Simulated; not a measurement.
# MnGe: the cost of one run

Computed with an electronic-structure code (DFT r2SCAN, scalar-relativistic, plane waves, PAW, unless a step's input says otherwise).

## 1. The starting structure

The structure is hexagonal, space group P6_3mc (No. 186). The conventional cell has a = 3.904 Å, b = 3.904 Å, c = 6.454 Å, α = 90.00°, β = 90.00°, γ = 120.00°. Si (site symmetry 3m) is surrounded by 4 Ge at 2.40 to 2.41 Å. Ge (site symmetry 3m) has 4 Si at 2.40 to 2.41 Å as nearest neighbours.

As a file:

```
Si Ge
1.0
     3.90438    0.00000    0.00000
    -1.95219    3.38129    0.00000
     0.00000    0.00000    6.45368
Si Ge
2 2
Cartesian
  1.9522 1.1271 5.6435
  0.0000 2.2542 2.4167
  1.9522 1.1271 3.2303
  0.0000 2.2542 0.0034
```

It goes back to an entry of the Materials Project, which need not be the stable form.

This cell was relaxed beforehand with the same method: volume 21.30 Å³/atom, gap on the mesh 0.66 eV.

## 2. Swap Si → Mn

MnGe starts from the relaxed positions of SiGe, with all lengths scaled by 1.079, a guess from tabulated radii. Atoms that may carry a moment start with parallel spins.

## 3. Quick check of gap, pressure and forces (MnGe)

File input.yaml:

```yaml
crystal:
  lattice:
    - [4.212632218, 0.0, 0.0]
    - [-2.106316109, 3.6482465176, 0.0]
    - [0.0, 0.0, 6.9632042227]
  atoms:
    - { symbol: Mn, position: [0.6666666667, 0.3333333333, 0.8744661518], spin: 4.0 }
    - { symbol: Mn, position: [0.3333333333, 0.6666666667, 0.3744661518], spin: 4.0 }
    - { symbol: Ge, position: [0.6666666667, 0.3333333333, 0.5005328482] }
    - { symbol: Ge, position: [0.3333333333, 0.6666666667, 0.0005328482] }
basis:
  ecutwfc: 500
kpoints:
  mp_grid: { grid: [6, 6, 4] }
hamiltonian:
  xc: r2scan
scf:
  occupations: { method: gaussian, width: 0.1 }
  lower_state_search: "off"
output:
  forces: true
  stress: true
  eigenvalues: true
  populations: true
magnetization:
  spin_polarized: true
```

Started as:

```sh
dft run input.yaml --threads 1 --pin off --max-ram 2560MiB --backend cpu --events-out ev --progress --plain --runs-dir out
```

What time and memory should one allow on 1 thread of Intel Xeon at 2.50GHz (Skylake/Cascade Lake), shared host?

About 2.5 min, with a peak of 0.67 GiB.
